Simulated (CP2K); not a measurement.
# A workflow on C2H6OSi (SMILES C[SiH2]C=O), part 3 of 3

CP2K 2026.2.

### Step 4. A transition-state search at AM1 (run 3)

The input, molecule.xyz:

```xyz
10

C      5.041664     4.900469     4.934285
Si     5.746114     5.670195     6.413730
C      7.578655     5.932018     6.360768
O      8.319799     5.839506     5.374949
H      5.347471     3.805190     4.839879
H      5.386572     5.430178     3.983658
H      3.903623     4.939596     4.957445
H      5.482406     4.854164     7.602204
H      5.156246     6.993691     6.638510
H      8.032325     6.214855     7.359984
```

The input, molecule.inp:

```
&GLOBAL
    PROJECT molecule
    RUN_TYPE GEO_OPT
    PRINT_LEVEL LOW
&END GLOBAL
&FORCE_EVAL
    METHOD QUICKSTEP
    &DFT
        CHARGE 0
        MULTIPLICITY 1
        &QS
            METHOD AM1
            EPS_DEFAULT 1.0E-10
            &SE
                &COULOMB
                    CUTOFF [angstrom] 50
                    RC_RANGE [angstrom] 0
                &END COULOMB
                &EXCHANGE
                    CUTOFF [angstrom] 50
                    RC_RANGE [angstrom] 0
                &END EXCHANGE
            &END SE
        &END QS
        # cluster boundary conditions
        &POISSON
            PERIODIC NONE
            POISSON_SOLVER ANALYTIC
        &END POISSON
        # self-consistent field
        &SCF
            SCF_GUESS ATOMIC
            EPS_SCF 1.0E-08
            MAX_SCF 80
            &DIAGONALIZATION
                ALGORITHM STANDARD
            &END DIAGONALIZATION
            &MIXING
                METHOD DIRECT_P_MIXING
                ALPHA 0.4
            &END MIXING
        &END SCF
        &PRINT
            &MOMENTS
                PERIODIC F
                REFERENCE COM
                MAX_MOMENT 1
            &END MOMENTS
            &MULLIKEN OFF
            &END MULLIKEN
            &HIRSHFELD OFF
            &END HIRSHFELD
        &END PRINT
    &END DFT
    &SUBSYS
        &CELL
            ABC [angstrom] 12.4 11.2 11.6
            PERIODIC NONE
        &END CELL
        &TOPOLOGY
            COORD_FILE_NAME molecule.xyz
            COORD_FILE_FORMAT XYZ
            &CENTER_COORDINATES
            &END CENTER_COORDINATES
        &END TOPOLOGY
    &END SUBSYS
&END FORCE_EVAL
&MOTION
    &GEO_OPT
        TYPE TRANSITION_STATE
        OPTIMIZER CG
        MAX_ITER 80
        MAX_FORCE 6.0E-4
        RMS_FORCE 4.0E-4
        &CG
            &LINE_SEARCH
                TYPE 2PNT
                &2PNT
                    MAX_ALLOWED_STEP 0.15
                    LINMIN_GRAD_ONLY T
                &END 2PNT
            &END LINE_SEARCH
        &END CG
        &TRANSITION_STATE
            METHOD DIMER
            &DIMER
                DR [angstrom] 0.01
                INTERPOLATE_GRADIENT T
                ANGLE_TOLERANCE [deg] 5.0
                &ROT_OPT
                    OPTIMIZER CG
                    MAX_ITER 10
                    &CG
                        &LINE_SEARCH
                            TYPE 2PNT
                            &2PNT
                                MAX_ALLOWED_STEP 0.15
                            &END 2PNT
                        &END LINE_SEARCH
                    &END CG
                &END ROT_OPT
                &DIMER_VECTOR
                      0.00832  -0.04212   0.01701
                     -0.00373   0.01928  -0.00762
                      0.02355  -0.11778   0.04494
                     -0.02227   0.11025  -0.04222
                     -0.30330  -0.25784   0.30770
                      0.40848  -0.28023  -0.09121
                     -0.07218   0.37421  -0.15079
                     -0.12607   0.12483   0.04946
                      0.08389   0.09179  -0.13608
                      0.08691  -0.43466   0.16532
                &END DIMER_VECTOR
            &END DIMER
        &END TRANSITION_STATE
    &END GEO_OPT
    # extra output
    &PRINT
        &TRAJECTORY
            &EACH
                GEO_OPT 1
            &END EACH
        &END TRAJECTORY
        &FORCES ON
            &EACH
                GEO_OPT 1
            &END EACH
        &END FORCES
        &RESTART OFF
        &END RESTART
        &RESTART_HISTORY OFF
        &END RESTART_HISTORY
    &END PRINT
&END MOTION
```

Command:

```console
OMP_NUM_THREADS=1 cp2k.psmp -i molecule.inp > molecule.out 2>&1
```

Standard output:

```text
CP2K| version string:                                       CP2K version 2026.2
 CP2K| Input file name                                              molecule.inp

 GLOBAL| Basis set file name                                           BASIS_SET
 GLOBAL| Potential file name                                           POTENTIAL
 GLOBAL| Coordinate file name                                       molecule.xyz
 GLOBAL| Method name                                                        CP2K
 GLOBAL| Project name                                                   molecule
 GLOBAL| Run type                                                        GEO_OPT
 GLOBAL| FFT library                                                       FFTW3
 GLOBAL| Diagonalization library                                       ScaLAPACK
 GLOBAL| Global print level                                                  LOW
 GLOBAL| Total number of message passing processes                             1
 GLOBAL| Number of threads for this process                                    1
 GLOBAL| CPU model name                                                  UNKNOWN

 GENERATE|  Preliminary Number of Bonds generated:                             0
 GENERATE|  Achieved consistency in connectivity generation.

                                   2008 - 2015

 SEMIEMPIRICAL|                             Coulomb Integral cutoff/taper values
 SEMIEMPIRICAL| Cutoff [a.u.]                                             94.486
 SEMIEMPIRICAL| Taper  [a.u.]                                             94.486
 SEMIEMPIRICAL| Range  [a.u.]                                              0.000

 SEMIEMPIRICAL|                            Exchange Integral cutoff/taper values
 SEMIEMPIRICAL| Cutoff [a.u.]                                             94.486
 SEMIEMPIRICAL| Taper  [a.u.]                                             94.486
 SEMIEMPIRICAL| Range  [a.u.]                                              0.000

 TOTAL NUMBERS AND MAXIMUM NUMBERS

  Total number of            - Atomic kinds:                                   4
                             - Atoms:                                         10
                             - Shell sets:                                    14
                             - Shells:                                        14
                             - Primitive Cartesian functions:                 84
                             - Cartesian basis functions:                     22
                             - Spherical basis functions:                     22

  Maximum angular momentum of the orbital basis functions:                     1

 SCF PARAMETERS         Density guess:                                    ATOMIC
                        --------------------------------------------------------
                        max_scf:                                              80
                        max_scf_history:                                       0
                        max_diis:                                              4
                        --------------------------------------------------------
                        eps_scf:                                        1.00E-08
                        eps_scf_history:                                0.00E+00
                        eps_diis:                                       1.00E-01
                        eps_eigval:                                     1.00E-05
                        --------------------------------------------------------
                        level_shift [a.u.]:                             0.000000
                        --------------------------------------------------------
                        Mixing method:                           DIRECT_P_MIXING
                        --------------------------------------------------------
                        No outer SCF

 DIMER| Initial dimer vector read from input DIMER_VECTOR section

 DIMER| Dimension of dimer vector (natom * 3)                                 30
 DIMER|     0.008320      -0.042120       0.017010
 DIMER|    -0.003730       0.019280      -0.007620
 DIMER|     0.023550      -0.117780       0.044940
[... 6 lines of this table left out ...]
 DIMER|     0.086910      -0.434660       0.165320

 DIMER| Overall translation to be removed from the initial dimer vector
 DIMER|     0.083600      -0.412270       0.156510
 DIMER| Norm of dimer vector to be normalized by rescaling              0.994393

 *******************************************************************************
 ***                     STARTING GEOMETRY OPTIMIZATION                      ***
 ***                           CONJUGATE GRADIENTS                           ***
 *******************************************************************************

 Extrapolation method: initial_guess

 Number of electrons:                                                         24
 Number of occupied orbitals:                                                 12
 Number of molecular orbitals:                                                12

 Number of orbital functions:                                                 22
 Number of independent orbital functions:                                     22

 SCF WAVEFUNCTION OPTIMIZATION

  Step     Update method      Time    Convergence         Total energy    Change
[... 50 lines left out ...]
 SE_DIPOLE| Moment [Debye]          1.80650488       0.09994254      -1.18100331
[... 61 lines left out ...]
 SE_DIPOLE| Dipole type                                             non-periodic
[... 80 lines left out ...]
  Total energy [eV]:                                         -742.77378814094743
[... 22 lines left out ...]
 OPT| Convergence limit for angle step size                         0.0872664626
[... 64 lines left out ...]
 SE_DIPOLE| Dipole type                                             non-periodic
[... 38 lines left out ...]
 OPT| Total energy [hartree]                                        0.0020791551
[... 58 lines left out ...]
 SE_DIPOLE| Moment [a.u.]           0.70433151       0.06163681      -0.47547756
[... 80 lines left out ...]
  Heat of formation [kcal/mol]:                               -45.60813388055765
[... 27 lines left out ...]
 OPT| Convergence limit for maximum step size                       0.0030000000
[... 11 lines left out ...]
 OPT| Convergence limit for RMS gradient                            0.0004000000
[... 54 lines left out ...]
 SE_DIPOLE| Dipole type                                             non-periodic
[... 65 lines left out ...]
  Total energy [eV]:                                         -742.74702341143347
[... 35 lines left out ...]
  Step     Update method      Time    Convergence         Total energy    Change
[... 59 lines left out ...]
 SE_DIPOLE| Moment [Debye]          1.76798920       0.15892730      -1.19181536
[... 102 lines left out ...]
  Total energy [eV]:                                         -742.73273335789122
[... 40 lines left out ...]
  Step     Update method      Time    Convergence         Total energy    Change
[... 46 lines left out ...]
 SE_DIPOLE| Moment [Debye]          1.76090197       0.21427210      -1.22477518
[... 28 lines left out ...]
 OPT| RMS step size is converged                                              NO
[... 46 lines left out ...]
  *** SCF run converged in    21 steps ***
[... 14 lines left out ...]
 SE_DIPOLE| Derivative [a.u.]       0.00000000       0.00000000       0.00000000
[... 62 lines left out ...]
 SE_DIPOLE| Moment [a.u.]           0.69197387       0.08549520      -0.48216016
[... 84 lines left out ...]
  Heat of formation [kcal/mol]:                               -45.35435098511429
[... 20 lines left out ...]
 OPT| Angle step size is converged                                           YES
[... 64 lines left out ...]
 SE_DIPOLE| Moment [Debye]          1.23003709       0.90493124       0.34297080
[... 102 lines left out ...]
  Total energy [eV]:                                         -740.52901215556244
[... 40 lines left out ...]
  Step     Update method      Time    Convergence         Total energy    Change
[... 57 lines left out ...]
 SE_DIPOLE| Moment [Debye]          1.16077952       0.97321957       0.40044852
[... 28 lines left out ...]
 OPT| RMS step size is converged                                              NO
[... 79 lines left out ...]
  *** SCF run converged in    54 steps ***
[... 14 lines left out ...]
 SE_DIPOLE| Derivative [a.u.]       0.00000000       0.00000000       0.00000000
[... 71 lines left out ...]
 SE_DIPOLE| Moment [a.u.]           0.45991089       0.37143595       0.15673387
[... 85 lines left out ...]
  Heat of formation [kcal/mol]:                                 5.61466945313543
[... 20 lines left out ...]
 OPT| Angle step size is converged                                           YES
[... 98 lines left out ...]
 SE_DIPOLE| Moment [a.u.]           0.45464373       0.37232951       0.15297182
[... 104 lines left out ...]
  Heat of formation [kcal/mol]:                                 4.68561771192631
[... 27 lines left out ...]
 OPT| Convergence limit for maximum step size                       0.0030000000
[... 11 lines left out ...]
 OPT| Convergence limit for RMS gradient                            0.0004000000
[... 77 lines left out ...]
 SE_DIPOLE| Dipole type                                             non-periodic
[... 86 lines left out ...]
  Total energy [eV]:                                         -740.56800406813591
[... 35 lines left out ...]
  Step     Update method      Time    Convergence         Total energy    Change
[... 65 lines left out ...]
 SE_DIPOLE| Moment [Debye]          1.16810788       0.84704354       0.34521784
[... 81 lines left out ...]
  Total energy [eV]:                                         -740.58740753186783
[... 40 lines left out ...]
  Step     Update method      Time    Convergence         Total energy    Change
[... 35 lines left out ...]
  *** SCF run converged in    33 steps ***

  Core-core repulsion energy [eV]:                           1432.59471615758548
  Core Hamiltonian energy [eV]:                             -1165.33747526598631
  Two-electron integral energy [eV]:                        -2015.74695084858195
  Electronic energy [eV]:                                   -2173.21095069027706

  Total energy [eV]:                                         -740.61623453269169

  Atomic reference energy [eV]:                               740.77149001898590
  Heat of formation [kcal/mol]:                                 3.58027685151824

 SE_DIPOLE| Dipole type                                             non-periodic
 SE_DIPOLE| Moment [a.u.]           0.43895450       0.32875572       0.13894007
 SE_DIPOLE| Moment [Debye]          1.11571096       0.83561361       0.35315040
 SE_DIPOLE| Derivative [a.u.]       0.00000000       0.00000000       0.00000000

 ENERGY| Total FORCE_EVAL ( QS ) energy [hartree]            -27.217147001299892
 DIMER| Correcting gradients for Translation with standard method

 ROT| Rotational analysis information
 ROT| Principal axes and moments of inertia [a.u.]
 ROT|                           1                   2                   3
 ROT| Eigenvalues      5.89653477560E+01   8.48850394113E+01   1.12585572712E+02
 ROT|      x              0.882509704617     -0.453728331884      0.123722358941
 ROT|      y              0.376126928372      0.523017273818     -0.764840810261
 ROT|      z              0.282321014113      0.721514748382      0.632227263614
 ROT| Number of rotovibrational vectors                                        6

 OPT| **************************************************************************
 OPT| Step number                                                             80
 OPT| Optimization method                                                     CG
 OPT| Total energy [hartree]                                        0.0063586327
 OPT| Effective energy change [hartree]                            -0.0027684311
 OPT| Decrease in energy                                                      NO
 OPT| Used time [s]                                                        0.201
 OPT|
 OPT| Maximum step size                                             0.0702510227
 OPT| Convergence limit for maximum step size                       0.0030000000
 OPT| Maximum step size is converged                                          NO
 OPT|
 OPT| RMS step size                                                 0.0223701832
 OPT| Convergence limit for RMS step size                           0.0015000000
 OPT| RMS step size is converged                                              NO
 OPT|
 OPT| Maximum gradient                                              0.0200814819
 OPT| Convergence limit for maximum gradient                        0.0006000000
 OPT| Maximum gradient is converged                                           NO
 OPT|
 OPT| RMS gradient                                                  0.0063945892
 OPT| Convergence limit for RMS gradient                            0.0004000000
 OPT| RMS gradient is converged                                               NO
 OPT| **************************************************************************
 OPT| Estimated peak process memory after this step [MiB]                    139

 *** MAXIMUM NUMBER OF OPTIMIZATION STEPS REACHED ***
 ***        EXITING GEOMETRY OPTIMIZATION         ***

 write_final_structure: Optimization not yet converged, writing XYZ file anyway:
  molecule-FINAL-1_80.xyz

 write_final_structure: Optimization not yet converged, writing CIF file anyway:
  molecule-FINAL-1_80.cif

 write_final_structure: Done!

 MEMORY| Estimated peak process memory [MiB]                                 139

 -------------------------------------------------------------------------------
 -                                                                             -
 -                                T I M I N G                                  -
 -                                                                             -
 -------------------------------------------------------------------------------
 SUBROUTINE                       CALLS  ASD         SELF TIME        TOTAL TIME
                                MAXIMUM       AVERAGE  MAXIMUM  AVERAGE  MAXIMUM
 CP2K                                 1  1.0    0.002    0.002   16.476   16.476
 cp_geo_opt                           1  2.0    0.000    0.000   16.470   16.470
 geoopt_cg                           81  7.9    0.003    0.003   16.470   16.470
[... 6 lines of this table left out ...]
 scf_env_do_scf                     412 13.3    0.017    0.017   15.161   15.161
 scf_env_do_scf_inner_loop        16208 14.3    0.505    0.505   15.142   15.142
 cg_linmin                          172  7.7    0.000    0.000   10.189   10.189
 qs_scf_new_mos                   16208 15.3    0.088    0.088    9.972    9.972
 cp_rot_opt                          80  7.0    0.001    0.001    6.654    6.654
 tslmin_2pnt                         80  6.0    0.001    0.001    6.648    6.648
 -------------------------------------------------------------------------------

 -------------------------------------------------------------------------------
```

It took 17 s on 1 thread of Arm Neoverse V2, shared host.

The run stopped without converging.

### Step 5. Results

What follows sums up all 3 parts.

| quantity | value |
| --- | --- |
| run 1, AM1: total energy at the end | -27.29761 Eh |
| run 1, AM1: dipole moment | 2.13 D |
| run 1, AM1: heat of formation | -46.9 kcal/mol |
| run 2, AM1: lowest harmonic wavenumber | 19 cm⁻¹ |
| run 2, AM1: highest harmonic wavenumber | 3163 cm⁻¹ |
| run 2, AM1: zero-point energy | 186.5 kJ/mol |
| run 3, AM1 | no result (not converged) |

In words: The optimisation (run 1, AM1) took 31 steps. All 24 modes (run 2, AM1) are real, though the softest (19 cm⁻¹) is within numerical noise. 1 of the 3 runs did not end normally.
